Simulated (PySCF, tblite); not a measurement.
# C₃H₁₂AsB: geometry, infrared bands and NMR shifts

Aim: predict the infrared bands and NMR shifts of C₃H₁₂AsB (`CC(C)[BH2-][AsH3+]`).

The runs use tblite 0.8.0 and PySCF 2.14.0, with density-fitted response routines of our own; the level of theory stands in each step. All values are computed, except where a source is named. Atoms are numbered from 0 throughout.

## Step 1: Starting geometry

17 atoms, charge 0, multiplicity 1; geometry from: force field or distance geometry start.

Bonds of the start (Å): C0–C1 1.51, C1–C2 1.50, C1–B3 1.61, B3–As4 2.04, C0–H5 1.10, C0–H6 1.10, C0–H7 1.10, C1–H8 1.11, C2–H9 1.10, C2–H10 1.12, C2–H11 1.10, B3–H12 1.18, B3–H13 1.17, As4–H14 1.58, As4–H15 1.56, As4–H16 1.57.

## Step 2: Optimising the geometry with GFN2-xTB

What the job is given:

```
{"job": {"kind": "relax", "xc": "GFN2-xTB", "basis": "xTB"}, "charge": 0, "multiplicity": 1}
C     -0.756000    -1.389400     0.611500
C     -0.577100     0.093800     0.376400
C     -1.804900     0.741800    -0.200200
B      0.507000     0.198800    -0.813800
As     2.343200     0.337700     0.056000
H     -0.755100    -1.639600     1.683900
H     -1.697200    -1.718200     0.138300
H      0.084000    -1.920900     0.146900
H     -0.253200     0.638000     1.283700
H     -2.537800     1.074600     0.554700
H     -1.426600     1.678600    -0.683100
H     -2.223100     0.119700    -1.007200
H      0.374700    -0.723900    -1.530400
H      0.315300     1.207800    -1.375400
H      2.426200     1.786900     0.681400
H      2.555900    -0.760300     1.148200
H      3.417800     0.286600    -1.080800
```

Started as:

```sh
$ OMP_NUM_THREADS=1 python probes_run.py task.json out
```

This one command runs all jobs of the session in turn.

The log of the run:

```text
step      E/eV     max force
  0    -437.15629    1.645
  1    -437.34981    1.366
  2    -437.69249    1.763
  3    -437.89797    1.453
  4    -438.05506    0.747
  5    -438.10594    0.601
  6    -438.15788    0.636
  7    -438.21446    0.699
  8    -438.27551    0.554
  9    -438.32212    0.525
 10    -438.36123    0.420
 11    -438.39506    0.456
 12    -438.42027    0.330
 13    -438.43597    0.304
 14    -438.44713    0.292
 15    -438.45674    0.265
 16    -438.46579    0.259
 17    -438.47383    0.207
 18    -438.47925    0.165
 19    -438.48299    0.157
 20    -438.48636    0.153
 21    -438.48999    0.189
 22    -438.49379    0.148
 23    -438.49757    0.161
 24    -438.50209    0.169
 25    -438.50875    0.289
 26    -438.51737    0.344
 27    -438.52538    0.248
 28    -438.53175    0.178
 29    -438.53614    0.151
 30    -438.54063    0.202
 31    -438.54576    0.190
 32    -438.55012    0.145
 33    -438.55412    0.162
 34    -438.55955    0.232
 35    -438.56411    0.374
 36    -438.57346    0.341
 37    -438.57928    0.188
 38    -438.58385    0.124
 39    -438.58529    0.137
 40    -438.58916    0.154
 41    -438.59121    0.130
 42    -438.59323    0.107
 43    -438.59443    0.075
 44    -438.59520    0.064
 45    -438.59560    0.053
 46    -438.59594    0.046
 47    -438.59627    0.038
 48    -438.59661    0.036
 49    -438.59677    0.037
 50    -438.59702    0.035
 51    -438.59728    0.040
 52    -438.59762    0.044
 53    -438.59796    0.043
 54    -438.59832    0.057
 55    -438.59875    0.061
 56    -438.59932    0.062
 57    -438.59998    0.067
 58    -438.60055    0.053
 59    -438.60090    0.032
 60    -438.60111    0.034
 61    -438.60133    0.034
 62    -438.60161    0.040
 63    -438.60189    0.032
 64    -438.60209    0.025
 65    -438.60221    0.022
 66    -438.60235    0.032
 67    -438.60258    0.048
 68    -438.60298    0.055
 69    -438.60353    0.060
 70    -438.60407    0.049
 71    -438.60449    0.061
 72    -438.60483    0.075
 73    -438.60521    0.046
 74    -438.60583    0.036
 75    -438.60626    0.044
 76    -438.60670    0.051
 77    -438.60708    0.045
 78    -438.60747    0.035
 79    -438.60780    0.034
 80    -438.60804    0.032
 81    -438.60824    0.040
 82    -438.60847    0.042
 83    -438.60882    0.044
 84    -438.60946    0.045
 85    -438.61002    0.049
 86    -438.61046    0.045
 87    -438.61087    0.042
 88    -438.61136    0.049
 89    -438.61199    0.066
 90    -438.61268    0.077
 91    -438.61336    0.078
 92    -438.61401    0.076
 93    -438.61489    0.086
 94    -438.61613    0.078
 95    -438.61761    0.068
 96    -438.61823    0.048
 97    -438.61878    0.052
 98    -438.61933    0.048
 99    -438.62004    0.075
100    -438.62083    0.075
101    -438.62147    0.056
102    -438.62193    0.040
103    -438.62211    0.050
104    -438.62254    0.061
105    -438.62297    0.054
106    -438.62342    0.040
107    -438.62373    0.036
108    -438.62400    0.045
109    -438.62422    0.030
110    -438.62441    0.029
111    -438.62457    0.022
112    -438.62470    0.027
113    -438.62483    0.028
114    -438.62504    0.037
115    -438.62541    0.053
116    -438.62595    0.057
117    -438.62656    0.047
118    -438.62710    0.058
119    -438.62753    0.063
120    -438.62801    0.056
121    -438.62857    0.053
122    -438.62895    0.049
123    -438.62907    0.046
124    -438.62925    0.028
125    -438.62936    0.024
126    -438.62952    0.029
127    -438.62964    0.026
128    -438.62975    0.029
129    -438.62984    0.028
130    -438.62997    0.024
131    -438.63013    0.027
132    -438.63031    0.028
133    -438.63047    0.025
134    -438.63059    0.026
135    -438.63069    0.026
136    -438.63080    0.030
137    -438.63092    0.028
138    -438.63102    0.021
139    -438.63110    0.015
140    -438.63116    0.015
141    -438.63123    0.018
142    -438.63131    0.021
143    -438.63138    0.026
144    -438.63145    0.023
145    -438.63151    0.019
146    -438.63159    0.017
147    -438.63172    0.016
148    -438.63180    0.021
149    -438.63188    0.022
150    -438.63194    0.021
151    -438.63202    0.020
152    -438.63211    0.025
153    -438.63219    0.025
154    -438.63225    0.021
155    -438.63232    0.016
156    -438.63241    0.016
157    -438.63248    0.019
158    -438.63253    0.021
159    -438.63256    0.015
160    -438.63258    0.008
```

Step by step: (not every step is listed)

```tsv
step	energy from step 0 (eV)	largest force (eV/Å)
0	0.0000	1.6454
1	-0.1935	1.3660
2	-0.5362	1.7627
3	-0.7417	1.4535
4	-0.8988	0.7465
5	-0.9496	0.6010
6	-1.0016	0.6360
7	-1.0582	0.6986
8	-1.1192	0.5540
22	-1.3375	0.1481
36	-1.4172	0.3407
50	-1.4407	0.0349
64	-1.4458	0.0247
78	-1.4512	0.0349
92	-1.4577	0.0763
106	-1.4671	0.0397
120	-1.4717	0.0559
134	-1.4743	0.0260
148	-1.4755	0.0207
155	-1.4760	0.0164
156	-1.4761	0.0158
157	-1.4762	0.0193
158	-1.4762	0.0205
159	-1.4763	0.0154
160	-1.4763	0.0085
```

Close pairs (by a distance rule), those that changed most:

```tsv
bond	before (Å)	after (Å)	change (Å)
B3–As4	2.037	2.133	+0.096
As4–H14	1.581	1.486	-0.094
As4–H16	1.565	1.485	-0.081
As4–H15	1.563	1.490	-0.074
C2–H10	1.120	1.087	-0.033
C1–C2	1.503	1.531	+0.028
B3–H13	1.171	1.193	+0.023
C0–C1	1.512	1.531	+0.019
```

The end geometry stands in the next job.

## Step 3: Harmonic vibrations with GFN2-xTB

What the job is given:

```
{"job": {"kind": "ir", "xc": "GFN2-xTB", "basis": "xTB"}, "charge": 0, "multiplicity": 1}
C     -0.617004    -1.084180     0.872533
C     -0.658562     0.304849     0.230096
C     -2.077620     0.587315    -0.269814
B      0.420232     0.470487    -0.976676
As     2.326357     0.021041    -0.132644
H     -1.388472    -1.190714     1.635411
H     -0.770089    -1.856288     0.120160
H      0.359294    -1.254735     1.347481
H     -0.447292     1.036270     1.025960
H     -2.803634     0.509854     0.539457
H     -2.139093     1.586639    -0.693551
H     -2.350105    -0.125980    -1.044419
H      0.334807    -0.314616    -1.866979
H      0.605406     1.591316    -1.341741
H      2.763574     0.637856     1.147196
H      2.865386    -1.316045     0.242432
H      3.569820     0.408962    -0.844810
```

The log of the run:

```text
mode    cm-1     km/mol
  1      49.2      2.98
  2     103.3      2.61
  3     152.2      0.44
  4     189.6      2.26
  5     205.8      2.54
  6     225.1      0.68
  7     249.1      1.71
  8     253.9      0.61
  9     367.6      2.57
 10     391.1      5.94
 11     442.6     16.37
 12     712.0      0.52
 13     790.5      5.75
 14     879.5     28.19
 15     899.5    632.00
 16     941.3      3.49
 17     955.2      6.45
 18     983.7     16.39
 19     994.3     25.63
 20    1006.3     76.32
 21    1027.1     66.21
 22    1088.6      6.13
 23    1136.4      2.83
 24    1173.4     14.20
 25    1186.3     33.09
 26    1289.8      1.47
 27    1320.4      2.90
 28    1395.1      1.40
 29    1414.3      0.03
 30    1482.1      0.29
 31    1497.7      1.56
 32    1507.5      2.19
 33    1510.7      1.46
 34    1990.9    546.29
 35    2016.7    509.41
 36    2029.2    471.21
 37    2411.8    157.26
 38    2441.0    120.05
 39    2852.4     76.01
 40    2882.2    132.25
 41    2993.9      3.56
 42    2998.1    117.22
 43    3013.0     21.71
 44    3030.3     58.69
 45    3038.6     36.50
```

Which atoms move in the most intense modes:

```tsv
cm⁻¹	km/mol	atoms
900	632.0	H14 25 %, H15 21 %, H16 21 %, H13 17 %
1991	546.3	H15 98 %
2017	509.4	H14 98 %
2029	471.2	H16 98 %
2412	157.3	H13 88 %
2441	120.0	H12 89 %
2882	132.2	H7 90 %
2998	117.2	H9 60 %, H5 29 %
```

## Step 4: Shielding tensors: PBE0/pcSseg-1

Settings changed since step 3:

```diff
@@ -1,2 +1,2 @@
-{"job": {"kind": "ir", "xc": "GFN2-xTB", "basis": "xTB"}, "charge": 0, "multiplicity": 1}
+{"job": {"kind": "nmr", "xc": "PBE0", "basis": "pcSseg-1"}, "charge": 0, "multiplicity": 1}
 C     -0.617004    -1.084180     0.872533
```

Level: GIAO PBE0/pcSseg-1 NMR shielding, non-relativistic, gas phase.

The log of the run:

```text
coarse grid: 57720 points
cycle   1  E = -2381.4218455957  dE = -6.113e-01  |g| = 8.577e-01  |ddm| = 3.457e+00
cycle   2  E = -2381.3789744732  dE =  4.287e-02  |g| = 8.453e-01  |ddm| = 1.372e+00
cycle   3  E = -2381.5100872003  dE = -1.311e-01  |g| = 1.249e-01  |ddm| = 8.899e-01
cycle   4  E = -2381.5137556056  dE = -3.668e-03  |g| = 4.242e-02  |ddm| = 1.460e-01
cycle   5  E = -2381.5141196970  dE = -3.641e-04  |g| = 5.514e-03  |ddm| = 3.597e-02
cycle   6  E = -2381.5141262805  dE = -6.584e-06  |g| = 1.231e-03  |ddm| = 6.859e-03
final grid: 122376 points
cycle   7  E = -2381.5141450529  dE = -9.057e-08  |g| = 1.258e-03  |ddm| = 3.724e-03
cycle   8  E = -2381.5141449774  dE =  7.557e-08  |g| = 1.471e-03  |ddm| = 2.919e-03
cycle   9  E = -2381.5141454694  dE = -4.920e-07  |g| = 1.054e-04  |ddm| = 1.426e-03
cycle  10  E = -2381.5141454715  dE = -2.133e-09  |g| = 8.848e-06  |ddm| = 1.200e-04
cycle  11  E = -2381.5141454715  dE = -1.091e-11  |g| = 3.702e-06  |ddm| = 1.235e-05
converged SCF energy = -2381.5141454715

GIAO shielding tensors (ppm)
atom      isotropic    diamagn.    paramagn.     s11        s22        s33       span
  0 C      156.070     249.346     -93.276    137.509    149.734    180.969     43.460
  1 C      166.193     246.654     -80.462    159.415    164.075    175.089     15.674
  2 C      162.635     245.068     -82.433    147.810    152.724    187.371     39.561
  3 B      119.997     186.300     -66.303     94.098    125.551    140.341     46.242
  4 As    1755.210    2877.420   -1122.210   1700.341   1728.444   1836.845    136.504
  5 H       30.446      31.034      -0.588     26.177     27.850     37.311     11.134
  6 H       30.665      31.463      -0.798     27.661     28.884     35.449      7.788
  7 H       30.919      32.674      -1.756     24.991     32.681     35.084     10.093
  8 H       30.758      32.764      -2.007     26.852     30.004     35.418      8.566
  9 H       30.569      29.366       1.203     26.244     27.920     37.542     11.298
 10 H       30.406      29.225       1.181     25.542     28.340     37.336     11.794
 11 H       30.950      29.665       1.286     27.165     29.090     36.597      9.432
 12 H       29.443      29.409       0.035     25.254     29.971     33.105      7.851
 13 H       29.197      29.445      -0.247     24.085     30.218     33.289      9.205
 14 H       28.388      29.641      -1.254     21.630     22.507     41.026     19.397
 15 H       28.045      29.262      -1.216     20.966     22.445     40.725     19.758
 16 H       28.287      28.275       0.012     21.345     21.542     41.975     20.629
```

Wall time 28 s (1 thread of Intel Xeon Platinum 8488C, shared host); peak memory 0.83 GiB.

Shifts follow as δ = σ(reference) − σ, with reference shieldings (ppm) from runs at the same level and on the same kind of geometry: ¹H TMS 31.72, ¹³C TMS 186.9, ¹¹B BF3·OEt2 100.1, ⁷⁵As AsH3 1989. The references are single molecules in the gas phase. Shifts against hydride references such as AlH4− lie on their own scale. Atoms listed in one row are averaged.

```tsv
atoms	environment	σ (ppm)	δ (ppm)
C0, C2	methyl carbon	159.4	27.6
C1	sp3 CH bonded to B	166.2	20.7
H14, H15, H16	hydrogen on an arsenic bonded to B	28.24	3.48
H12, H13	hydrogen on a boron bonded to C, As	29.32	2.40
H5, H6, H7, H9, H10, H11	hydrogen on a methyl carbon	30.66	1.06
H8	hydrogen on an sp3 CH bonded to B	30.76	0.96
B3	boron bonded to C, As, 2 H	120.0	-19.9
As4	arsenic bonded to B, 3 H	1755	233
```

The run also stored atomic charges by several schemes (e):

```tsv
atoms	Mulliken	IAO	Hirshfeld	ESP fit
C0, C2	-0.23	-0.40	-0.12	-0.50
C1	-0.51	-0.20	-0.09	0.50
B3	0.08	-0.38	-0.06	-0.12
As4	-0.09	0.53	0.35	0.30
```

Mayer bond orders: C0–C1 1.03, C1–C2 1.05, C1–B3 0.91, B3–As4 0.56.

## Step 5: Summary of results

```
                                                               quantity                       value
                              strongest single infrared mode (GFN2-xTB)        900 cm⁻¹, 632 km/mol
                                           zero-point energy (GFN2-xTB)               85.1 kcal/mol
¹³C shifts against TMS (PBE0/pcSseg-1, means over atoms taken as alike)              27.6, 20.7 ppm
 ¹H shifts against TMS (PBE0/pcSseg-1, means over atoms taken as alike)  3.48, 2.40, 1.06, 0.96 ppm
                            ¹¹B shifts against BF3·OEt2 (PBE0/pcSseg-1)                   -19.9 ppm
                               ⁷⁵As shifts against AsH3 (PBE0/pcSseg-1)                     233 ppm
```

Over 160 steps the energy fell by 1.476 eV; of the close pairs, B3–As4 changed most, 2.037 to 2.133 Å. All 45 modes are real, so the xTB geometry is a minimum. The strongest single mode, at 900 cm⁻¹, has its largest shares on H14, H15, H16 and H13 (the list is cut at 4 atoms). Unscaled tight-binding wavenumbers are off by several per cent, some by more. Its intensities can rank the bands wrongly. At PBE0/pcSseg-1: The widest tensor belongs to As4: span 137 ppm, with a paramagnetic part of -1122 ppm. Spin-orbit coupling is left out, which matters for shieldings and couplings at and beside the heavy atoms.
